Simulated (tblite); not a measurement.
# ReF6 (SMILES [F][Re]([F])([F])([F])([F])[F]) at GFN1-xTB

Aim: the vertical ionisation energy of ReF6 at GFN1-xTB, from 2 runs. Input form: an ASE script.

The calculation is run with tblite 0.8.0.

13 further runs of the same task are left out: 3 that didn't finish, 10 set aside as unsound or not needed.

## 1. The molecule

ReF6: 7 atoms, total charge 0, spin state doublet. SMILES: `[F][Re]([F])([F])([F])([F])[F]`. Geometry: a GFN2-xTB relaxation, a rough one for these elements and not checked as a minimum.

Bond lengths: Re1–F2 1.805 Å, Re1–F3 1.805 Å, Re1–F4 1.803 Å, Re1–F5 1.804 Å, Re1–F6 1.798 Å, Re1–F7 1.798 Å. Some angles: F2–Re1–F3 179.7°, F2–Re1–F4 90.0°, F2–Re1–F5 89.8°, F2–Re1–F6 90.1°, F2–Re1–F7 89.9°, F3–Re1–F4 90.2°, F3–Re1–F5 90.0°, F3–Re1–F6 90.1°, F3–Re1–F7 89.9°, F4–Re1–F5 179.8°.

## 2. Energy and forces at GFN1-xTB

Input file molecule.xyz:

```xyz
7

Re     0.000630     0.000750    -0.000920
F     -0.020110    -0.011060     1.803740
F      0.013160     0.006150    -1.805520
F      1.803900     0.006190     0.018350
F     -1.802830    -0.003580    -0.014320
F     -0.002380     1.798510     0.008130
F      0.007640    -1.796970    -0.009460
```

Input file run.py:

```python
import json
import numpy as np
from ase.io import read
from tblite.ase import TBLite
from ase.units import Debye

system = read("molecule.xyz")
start = system.get_positions()

system.calc = TBLite(
    method="GFN1-xTB",
    multiplicity=2,
    accuracy=0.1,
    spin_polarization=1.0,
    verbosity=0,
)
print(f"Potential energy: {system.get_potential_energy():.6f} eV")
print(f"Dipole: {np.linalg.norm(system.get_dipole_moment()) / Debye:.4f} D")
for a, q in zip(system, system.get_charges()):
    print(f"{a.symbol}{a.index + 1} {q:+.4f}")
print("Forces (eV/angstrom):")
for a, F in zip(system, system.get_forces()):
    print(f"{a.symbol:<2} {F[0]:11.6f} {F[1]:11.6f} {F[2]:11.6f}")
json.dump(dict(energy=system.get_potential_energy(), forces=system.get_forces().tolist(), dipole=system.get_dipole_moment().tolist(), charges=system.get_charges().tolist(),
               symbols=system.get_chemical_symbols(), start=start.tolist(), final=system.positions.tolist()), open("results.json", "w"))
```

Started as:

```bash
$ python run.py
```

The log of the run:

```text
Potential energy: -900.984859 eV
Dipole: 0.0179 D
Re1 +1.3065
F2 -0.2196
F3 -0.2196
F4 -0.2188
F5 -0.2188
F6 -0.2149
F7 -0.2149
Forces (eV/angstrom):
Re   -0.014698   -0.012055    0.020207
F     0.014364    0.010192   -0.363461
F     0.007416    0.006723    0.364704
F    -0.386729   -0.000897   -0.012047
F     0.387496    0.000970   -0.005278
F    -0.002401   -0.508457   -0.004535
F    -0.005448    0.503524    0.000410
```

Wall time 1.5 s (1 thread of Intel Xeon at 2.50GHz (Skylake/Cascade Lake), shared host).

## 3. The singlet cation at the same level

Input file xtb_job.py:

```python
# GFN1-xTB energy and gradient with ASE
import json
import numpy as np
from ase import Atoms
from ase.units import Bohr
from tblite.ase import TBLite
from ase.units import kcal, mol as mol_
from ase.units import Debye

system = Atoms(["Re", "F", "F", "F", "F", "F", "F"], positions=Bohr * np.array([
    [0.001191, 0.001417, -0.001739],
    [-0.038002, -0.020900, 3.408575],
    [0.024869, 0.011622, -3.411938],
    [3.408877, 0.011697, 0.034676],
    [-3.406855, -0.006765, -0.027061],
    [-0.004498, 3.398691, 0.015363],
    [0.014438, -3.395781, -0.017877],
]))
start = system.get_positions()

system.calc = TBLite(method="GFN1-xTB", charge=1, accuracy=0.1, spin_polarization=1.0)
print(f"Energy: {system.get_potential_energy() / (kcal / mol_):.6f} kcal/mol")
print(f"Dipole: {np.linalg.norm(system.get_dipole_moment()) / Debye:.4f} D")
print("Charges:", np.round(system.get_charges(), 4))
print("Forces (eV/angstrom):")
for a, F in zip(system, system.get_forces()):
    print(f"{a.symbol:<2} {F[0]:11.6f} {F[1]:11.6f} {F[2]:11.6f}")
json.dump(dict(energy=system.get_potential_energy(), forces=system.get_forces().tolist(), dipole=system.get_dipole_moment().tolist(), charges=system.get_charges().tolist(),
               symbols=system.get_chemical_symbols(), start=start.tolist(), final=system.positions.tolist()), open("results.json", "w"))
```

Started as:

```bash
$ python xtb_job.py
```

The log of the run:

```text
------------------------------------------------------------
  cycle        total energy    energy error   density error
------------------------------------------------------------
      1     -27.62157555739  -2.7642999E+01   1.0443123E+00
      2     -27.91489034483  -2.9331479E-01   1.3581695E+00
      3     -31.80194147704  -3.8870511E+00   3.8079978E-01
      4     -30.53552213716   1.2664193E+00   7.9437911E-01
      5     -30.93856196615  -4.0303983E-01   6.9649381E-01
      6     -30.92795672732   1.0605239E-02   6.9933651E-01
      7     -32.27541598844  -1.3474593E+00   1.8945377E-01
      8     -32.44094236183  -1.6552637E-01   6.9791603E-02
      9     -32.40794560182   3.2996760E-02   1.1135087E-01
     10     -32.42632364288  -1.8378041E-02   8.0220504E-02
     11     -32.44799693216  -2.1673289E-02   2.9171221E-03
     12     -32.44755827557   4.3865659E-04   1.3187361E-02
     13     -32.44803471007  -4.7643449E-04   1.9447946E-03
     14     -32.44804721986  -1.2509797E-05   5.4183726E-04
     15     -32.44804826902  -1.0491548E-06   2.6800522E-04
     16     -32.44804862059  -3.5156922E-07   9.8317892E-05
     17     -32.44804865037  -2.9785888E-08   3.9820009E-05
     18     -32.44804865772  -7.3510193E-09   1.3279346E-05
     19     -32.44804865832  -5.9974781E-10   3.4457773E-06
     20     -32.44804865837  -4.9503512E-11   8.4188405E-07
------------------------------------------------------------

 total:                                   0.034 sec
Energy: -20361.457942 kcal/mol
Dipole: 0.0221 D
Charges: [ 1.4146 -0.0693 -0.0691 -0.0691 -0.0692 -0.0689 -0.069 ]
Forces (eV/angstrom):
Re   -0.012732   -0.012597    0.018170
F     0.025713    0.015938   -1.445223
F    -0.002721    0.003506    1.450442
F    -1.436426   -0.003570   -0.021345
F     1.433877    0.003951    0.002902
F     0.000116   -1.381166   -0.009897
F    -0.007827    1.373936    0.004950
```

Wall time 0.5 s (1 thread of Intel Xeon at 2.50GHz (Skylake/Cascade Lake), shared host).

## 4. Outcome

Level: GFN1-xTB.

| quantity | value |
| --- | --- |
| doublet ReF6: total energy | -33.11058 Eh |
| doublet ReF6: dipole moment | 0.02 D |
| doublet ReF6: largest force on an atom | 0.508 eV/Å |
| singlet cation: total energy | -32.44805 Eh |
| singlet cation: largest force on an atom | 1.450 eV/Å |
| vertical ionisation energy (to the singlet cation) | 18.028 eV |

What this shows: Removing an electron at fixed nuclei costs 18.03 eV (1739 kJ/mol). The largest force (doublet ReF6) is 0.51 eV/Å: the shape isn't a stationary point for this species at this level. Only the singlet of the ionised species was computed; a triplet could lie lower. xTB total energies overstate such differences by several eV unless an empirical shift is taken off; none is applied here. Mulliken charges (doublet ReF6) run from -0.22 on F2 to +1.31 on Re1. Mulliken charges (singlet cation) run from -0.07 on F2 to +1.41 on Re1.
